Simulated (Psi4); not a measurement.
**Be2O2 ((BeO)2 ring): levels of theory compared**

We compute a comparison of 4 runs (PBE0/def2-SVP, UB2PLYP-D4/pcSseg-1, r2SCAN/6-311G**, UMP2.5/cc-pwCVDZ) of Be2O2 ((BeO)2 ring). 

The results are computed with Psi4 1.11.

1 further run of the same task is left out (set aside as unsound or not needed).

**1. The molecule**

Be2O2: 4 atoms, total charge 0, spin state singlet. Geometry: a GFN2-xTB relaxation, a rough one for these elements and not checked as a minimum.

Bond lengths: Be1–O2 1.504 Å, O2–Be3 1.504 Å, Be1–O4 1.504 Å, Be3–O4 1.505 Å. Angles: Be1–O2–Be3 74.2°, O2–Be1–O4 105.8°, O2–Be3–O4 105.7°, Be1–O4–Be3 74.2°.

**2. A single-point energy at PBE0/def2-SVP (run 1)**

The input, job.dat:

```
memory 1600 mb

molecule mol {
  Be
  O 1 1.504339
  Be 2 1.504381 1 74.24042
  O 1 1.504104 2 105.77913 3 0.01645
  symmetry c1
}

set {
  reference            rks
  puream               true
  e_convergence        1e-09
  d_convergence        1e-08
  scf_type             pk
  dft_radial_points    99
  dft_spherical_points 590
}

E, wfn = energy('pbe0/def2-SVP', return_wfn=True)
oeprop(wfn, 'MAYER_INDICES', 'DIPOLE', 'WIBERG_LOWDIN_INDICES')
```

On the command line:

```console
$ psi4 job.dat job.out -n 1
```

job.out:

```text
[...]
  Running in c1 symmetry.
[...]
  Nuclear repulsion =   63.803929030711110
[...]
  Multiplicity = 1
[...]
  Nalpha       = 12
  Nbeta        = 12
[...]
    Number of basis functions: 46
[...]
   @RKS iter   1:  -179.13471720537260   -3.88267e-01   2.44654e-02 ADIIS/DIIS
[...]
   @RKS iter  11:  -179.65262484695035   -3.41061e-13   4.65532e-09 DIIS
[...]
    Orbital Energies [Eh]
    ---------------------
    Doubly Occupied:
       1A    -19.155271     2A    -19.155266     3A     -4.100109
       4A     -4.098455     5A     -0.939323     6A     -0.894796
       7A     -0.389407     8A     -0.367025     9A     -0.360176
      10A     -0.349344    11A     -0.286315    12A     -0.267349
[...]
  @RKS Final Energy:  -179.65262484695035
   => Energetics <=
    Nuclear Repulsion Energy =             63.8039290307111102
    One-Electron Energy =                -373.8303288979525405
    Two-Electron Energy =                 147.6771019138068937
    DFT Exchange-Correlation Energy =     -17.3033268935158162
    Empirical Dispersion Energy =           0.0000000000000000
    VV10 Nonlocal Energy =                  0.0000000000000000
    Total Energy =                       -179.6526248469503457
[...]
 Multipole Moments:
 ------------------------------------------------------------------------------------
     Multipole            Electronic (a.u.)      Nuclear  (a.u.)        Total (a.u.)
 ------------------------------------------------------------------------------------
 L = 1.  Multiply by 2.5417464519 to convert [e a0] to [Debye]
 Dipole X            :          0.0008789           -0.0002549            0.0006240
 Dipole Y            :         -0.0010969            0.0002491           -0.0008477
 Dipole Z            :          0.0011305           -0.0002568            0.0008737
 Magnitude           :                                                    0.0013680
[...]
```

Run time: 6 s. Hardware: 1 thread of Intel Xeon Platinum 8488C (Sapphire Rapids), shared host; peak memory 0.48 GiB.

**3. A single-point energy at UB2PLYP-D4/pcSseg-1 (sfX2C, density fitting, density fitting for correlation) (run 2)**

The input, run.py:

```python
import psi4

psi4.set_memory('1600 MB')
psi4.set_num_threads(1)
psi4.set_output_file('run.log', False)

molecule = psi4.geometry("""
0 1
Be    -0.86111040    -0.95376367    -1.13633011
O      1.95630118    -0.61529483    -0.96582013
Be     0.86146945     0.95372588     1.13689703
O     -1.95667912     0.61531372     0.96525321
units au
""")

psi4.set_options({
    'basis': 'pcSseg-1',
    'reference': 'uks',
    'scf_type': 'df',
    'freeze_core': True,
    'relativistic': 'x2c',
})

e_tot, wfn = psi4.energy("b2plyp-d4", return_wfn=True)
print(f'b2plyp-d4 energy: {e_tot:.10f} Eh')
```

On the command line:

```console
$ python run.py
```

run.log:

```text
[...]
  Running in c1 symmetry.
[...]
  Nuclear repulsion =   63.803928591441483
[...]
  Multiplicity = 1
[...]
  Nalpha       = 12
  Nbeta        = 12
[...]
    Number of basis functions: 58
[...]
    WARNING: The X2C and Dirac Hamiltonians have substatially different eigenvalues!
             This is probably caused by the recontraction of the basis set.
[...]
   @DF-UKS iter   1:  -179.36183401889923   -6.65971e-01   1.87795e-02 ADIIS/DIIS
[...]
   @DF-UKS iter   9:  -179.80664707396514   -9.51695e-09   4.76485e-07 DIIS
[...]
   @S^2 Observed:               -8.881784197E-15
[...]
    Orbital Energies [Eh]
    ---------------------
    Alpha Occupied:
       1A    -19.671373     2A    -19.671366     3A     -4.325220
       4A     -4.323630     5A     -1.058723     6A     -1.017081
       7A     -0.454547     8A     -0.414158     9A     -0.407002
      10A     -0.396796    11A     -0.342059    12A     -0.316846
    Alpha Virtual:
      13A     -0.060234    14A     -0.000445    15A      0.077903
      16A      0.100869    17A      0.151767    18A      0.180506
      19A      0.186611    20A      0.203658    21A      0.273433
      22A      0.363434    23A      0.369142    24A      0.424045
      25A      0.586171    26A      0.587454    27A      0.591952
[...]
  @DF-UKS Final Energy:  -179.80664707396514
   => Energetics <=
    Nuclear Repulsion Energy =             63.8039285914414833
    One-Electron Energy =                -374.4546225883669877
    Two-Electron Energy =                 141.9079487406003182
    DFT Exchange-Correlation Energy =     -11.0624774604706317
    Empirical Dispersion Energy =          -0.0014243571693374
    VV10 Nonlocal Energy =                  0.0000000000000000
    Total Energy =                       -179.8066470739651379
[...]
 Multipole Moments:
 ------------------------------------------------------------------------------------
     Multipole            Electronic (a.u.)      Nuclear  (a.u.)        Total (a.u.)
 ------------------------------------------------------------------------------------
 L = 1.  Multiply by 2.5417464519 to convert [e a0] to [Debye]
 Dipole X            :          0.0010772           -0.0002392            0.0008379
 Dipole Y            :          0.0000736            0.0000184            0.0000920
 Dipole Z            :          0.0015244           -0.0003681            0.0011564
 Magnitude           :                                                    0.0014310
[...]
```

The script printed:

```text
b2plyp-d4 energy: -179.9597888223 Eh
```

It took 4.8 s on 1 thread of Intel Xeon Platinum 8488C (Sapphire Rapids), shared host; peak memory 0.33 GiB.

Run 3 isn't shown in full; the table further down has it.

**4. The energy at UMP2.5/cc-pwCVDZ (density fitting, density fitting for correlation) (run 4)**

The input, calc.inp:

```
memory 1600 MB

molecule {
  0 1
  Be
  O 1 r2
  Be 2 r3 1 a3
  O 1 r4 2 a4 3 d4

  r2 = 1.504339
  r3 = 1.504381
  a3 = 74.24042
  r4 = 1.504104
  a4 = 105.77913
  d4 = 0.01645
  units angstrom
}

set {
  reference   uhf
  scf_type    df
  freeze_core true
  mp_type     df
  print       2
}

energy_value, wavefunction = energy("mp2.5/cc-pwCVDZ", return_wfn=True)
```

On the command line:

```console
$ psi4 -n 1 calc.inp calc.out
```

calc.out:

```text
[...]
  Running in c1 symmetry.
[...]
  Nuclear repulsion =   63.803929030711110
[...]
  Multiplicity = 1
[...]
  Nalpha       = 12
  Nbeta        = 12
[...]
   @DF-UHF iter   1:  -178.80658819455033   -1.22682e+00   1.20848e-02 DIIS/ADIIS
[...]
   @DF-UHF iter  11:  -179.10445883124197   -5.91172e-12   4.53372e-09 DIIS
[...]
   @S^2 Observed:               -7.105427358E-15
[...]
    Orbital Energies [Eh]
    ---------------------
    Alpha Occupied:
       1A    -20.486592     2A    -20.486566     3A     -4.694613
       4A     -4.692877     5A     -1.240788     6A     -1.196224
       7A     -0.560241     8A     -0.498307     9A     -0.490093
      10A     -0.484184    11A     -0.432909    12A     -0.401910
    Alpha Virtual:
      13A      0.002278    14A      0.046896    15A      0.126973
      16A      0.150588    17A      0.191758    18A      0.202889
      19A      0.215218    20A      0.243041    21A      0.295070
      22A      0.368094    23A      0.371606    24A      0.390148
      25A      0.495131    26A      0.584827    27A      0.604531
[...]
  @DF-UHF Final Energy:  -179.10445883124197
   => Energetics <=
    Nuclear Repulsion Energy =             63.8039290307111102
    One-Electron Energy =                -374.4861698985015437
    Two-Electron Energy =                 131.5777820365484558
    Total Energy =                       -179.1044588312419705
  UHF NO Occupations:
  HONO-2 :   10  A 2.0000000
  HONO-1 :   11  A 2.0000000
[...]
 Multipole Moments:
 ------------------------------------------------------------------------------------
     Multipole            Electronic (a.u.)      Nuclear  (a.u.)        Total (a.u.)
 ------------------------------------------------------------------------------------
 L = 1.  Multiply by 2.5417464519 to convert [e a0] to [Debye]
 Dipole X            :          0.0009595           -0.0002549            0.0007046
 Dipole Y            :         -0.0011870            0.0002491           -0.0009378
 Dipole Z            :          0.0012240           -0.0002568            0.0009671
 Magnitude           :                                                    0.0015203
[...]
	Number of basis functions in the DF-CC basis: 280
[...]
	DF-SCS-MP2 Total Energy (a.u.)     :  -179.54765006661651
	DF-SOS-MP2 Total Energy (a.u.)     :  -179.53789537155518
	DF-SCS(N)-MP2 Total Energy (a.u.)  :  -179.33200553907778
[...]
	DF-MP2 Total Energy (a.u.)         :  -179.56715945673926
[...]
	DF-MP3 Total Energy (a.u.)         :  -179.55259252002355
[...]
```

It took 3.6 s on 1 thread of Intel Xeon Platinum 8488C (Sapphire Rapids), shared host; peak memory 0.25 GiB.

**5. All runs side by side**

```tsv
run	level	integrals	integral approximation	energy (Eh)	HOMO energy (eV)	LUMO energy (eV)	HOMO–LUMO gap (eV)	wall time
1	PBE0/def2-SVP	pk	none	-179.652625	-7.27	-2.59	4.68	6 s
2	UB2PLYP-D4/pcSseg-1 (sfX2C, density fitting, density fitting for correlation)	df	program's default	-179.959789	-8.62	-1.64	6.98	4.8 s
3	r2SCAN/6-311G**	pk	none	-180.000770	-5.90	-2.69	3.21	18 s
4	UMP2.5/cc-pwCVDZ (density fitting, density fitting for correlation)	df	program's default	-179.559876	-10.94	0.06	11.00	3.6 s
```

**6. Summary of results**

| quantity | value |
| --- | --- |
| run 4: total energy | -179.55988 Eh |
| run 4: HOMO energy (Hartree–Fock orbitals) | -10.94 eV |
| run 4: LUMO energy (Hartree–Fock orbitals) | 0.06 eV |
| run 4: HOMO–LUMO gap (Hartree–Fock orbitals) | 11.00 eV |
| run 4: correlation energy (4 core orbitals frozen) | -455.4 mEh |

In words: Over runs 1, 2, 3 the HOMO–LUMO gap runs from 3.21 eV (r2SCAN/6-311G**) to 6.98 eV (UB2PLYP-D4/pcSseg-1). The two ends differ in method and basis and Hamiltonian. A double hybrid's value is that of its SCF part. Totals of different functionals can't be ranked against each other. All runs together took 32 s, the longest 18 s.
